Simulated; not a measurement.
# Cu13Au5 slab, Cu26Au10 slab: relaxing the atoms and single point, part 2 of 2

Aim: for Cu13Au5 slab, Cu26Au10 slab, 2 runs in a chain (relaxing the atoms and single point).

DFT PBE, scalar-relativistic, plane waves, PAW.

### 3 Single point

It takes the final geometry of step 2: a supercell is built.

input.yaml

```yaml
crystal:
  lattice:
    - [3.748, 3.748, 0.0]
    - [-3.748, 3.748, 0.0]
    - [0.0, 0.0, 29.992]
  atoms:
    - { symbol: Au, position: [0.0, 1.0, 0.2448025468] }
    - { symbol: Au, position: [0.5, 0.5, 0.2448025468] }
    - { symbol: Cu, position: [0.5, 0.0, 0.2487502297] }
    - { symbol: Cu, position: [0.0, 0.5, 0.2487502297] }
    - { symbol: Cu, position: [0.25, 0.75, 0.3083777166] }
    - { symbol: Cu, position: [0.75, 0.25, 0.3083777166] }
    - { symbol: Cu, position: [0.25, 0.25, 0.3083777166] }
    - { symbol: Cu, position: [0.75, 0.75, 0.3083777166] }
    - { symbol: Au, position: [0.0, 1.0, 0.3725703295] }
    - { symbol: Au, position: [0.5, 0.5, 0.3725703295] }
    - { symbol: Cu, position: [0.5, 0.0, 0.371786686] }
    - { symbol: Cu, position: [0.0, 0.5, 0.371786686] }
    - { symbol: Cu, position: [0.25, 0.75, 0.4362103646] }
    - { symbol: Cu, position: [0.75, 0.25, 0.4362103646] }
    - { symbol: Cu, position: [0.25, 0.25, 0.4362103646] }
    - { symbol: Cu, position: [0.75, 0.75, 0.4362103646] }
    - { symbol: Au, position: [0.5, 0.5, 0.5000000008] }
    - { symbol: Au, position: [0.0, 0.0, 0.5000000008] }
    - { symbol: Cu, position: [0.5, 0.0, 0.5000000004] }
    - { symbol: Cu, position: [0.0, 0.5, 0.5000000004] }
    - { symbol: Cu, position: [0.25, 0.75, 0.5637896356] }
    - { symbol: Cu, position: [0.75, 0.25, 0.5637896356] }
    - { symbol: Cu, position: [0.75, 0.75, 0.5637896356] }
    - { symbol: Cu, position: [0.25, 0.25, 0.5637896356] }
    - { symbol: Au, position: [0.5, 0.5, 0.6274296694] }
    - { symbol: Au, position: [0.0, 0.0, 0.6274296694] }
    - { symbol: Cu, position: [0.5, 0.0, 0.6282133124] }
    - { symbol: Cu, position: [0.0, 0.5, 0.6282133124] }
    - { symbol: Cu, position: [0.25, 0.75, 0.691622284] }
    - { symbol: Cu, position: [0.75, 0.25, 0.691622284] }
    - { symbol: Cu, position: [0.75, 0.75, 0.691622284] }
    - { symbol: Cu, position: [0.25, 0.25, 0.691622284] }
    - { symbol: Au, position: [0.5, 0.5, 0.7551974529] }
    - { symbol: Au, position: [0.0, 0.0, 0.7551974529] }
    - { symbol: Cu, position: [0.5, 0.0, 0.7512497704] }
    - { symbol: Cu, position: [0.0, 0.5, 0.7512497704] }
  defects:
    - { substitution: { at: 32, symbol: Au_h } }
    - { substitution: { at: 33, symbol: Au_h } }
    - { substitution: { at: 24, symbol: Au_h } }
    - { substitution: { at: 25, symbol: Au_h } }
    - { substitution: { at: 16, symbol: Au_h } }
    - { substitution: { at: 17, symbol: Au_h } }
scf:
  occupations: { method: gaussian, width: 0.1 }
output:
  forces: true
  stress: false
  core_levels: { shells: { Au_h: "4f" }, counted_from: fermi_level }
hamiltonian:
  xc: pbe
efield:
  axis: 3
  dipole_correction: true
kpoints:
  mp_grid: { grid: [8, 8, 1] }
```

Command:

```sh
$ dft run input.yaml --threads 8 --pin off --max-ram 20480MiB --backend cpu --events-out ev --progress --plain --runs-dir out
```

What it wrote, cut to the lines that bear on the results:

```text
Warning: RAYON_NUM_THREADS=8 ignored (pool sized by the plan → 8); use --threads N
[...]
Pseudopotentials: kind: paw
Pseudopotential: Au, paw, valence charge 19, recommended cutoff 420 eV (normal), Au.paw
Pseudopotential: Cu, paw, valence charge 19, recommended cutoff 420 eV (normal), Cu.paw
Functional definition: PBE
[...]
Crystal: 36 atoms, lattice volume = 842.625 Å³
Basis set: ecut = 420 eV, 16429 PW (Γ), exchange–correlation on 72×72×432 points (8 copies of the dense FFT grid, shifted against one another)
Bands: 411, of which v1, the nominal top of the filled ones, is band 342 counted from 1 (341 counted from 0)
Symmetry: 16 space group operations
Space group: P4mm (ITA 99), of the structure as read, at distance tolerance 9.4e-5 Å
k-points: 15 of 64
[...]
  atom   7  Cu      -0.00000000     0.00000000     0.01230458
  atom   8  Cu      -0.00000000    -0.00000000     0.01230458
[...]
--- Band table (eV; the first three rows and the last of 15) ---
[...]
--- Core levels from the Fermi level (as output.core_levels.counted_from types it; a hole's nearest image at 5.3 Å) ---
  the holes have no spin: the levels are from a Fermi level or over no gap that is told, and spin could raise a moment that the run has not. Unless the cell is a magnet or has open f shells, set output.core_levels.add_spin: always
  atom         alike  shell      binding/eV   shift/eV difference/eV images/eV   SCF
  Au_h 16          2     4f          85.309     +0.000        85.309         –    14
  Au_h 24          2     4f          85.288     -0.022        85.288         –    14
  Au_h 32          2     4f          84.751     -0.559        84.751         –    14
  the dataset of Au_h with a 4f hole: scattering error 0.003 eV; free atom: scalar-relativistic, large and small components
  the two lines of Au_h's 4f: 4f5/2 +2.084 eV and 4f7/2 -1.563 eV off its levels, 3 : 4 in strength
```

It took 12 min on 8 threads of Arm Neoverse V2, shared host; peak memory 13 GiB.

### 4 The runs side by side

The summary covers parts 1 to 2.

| step | system | k mesh | energy (eV) | gap on the mesh (eV) | time |
| --- | --- | --- | --- | --- | --- |
| 2 | Cu13Au5 slab | 12×12×1 | -151872.875 | 0.00 | 3.7 min |
| 3 | Cu26Au10 slab | 8×8×1 | -303745.673 | 0.00 | 12 min |

Totals of different systems or levels have different zeros; only balanced differences at one level mean anything.

In words: The runs treat Au without spin-orbit coupling.
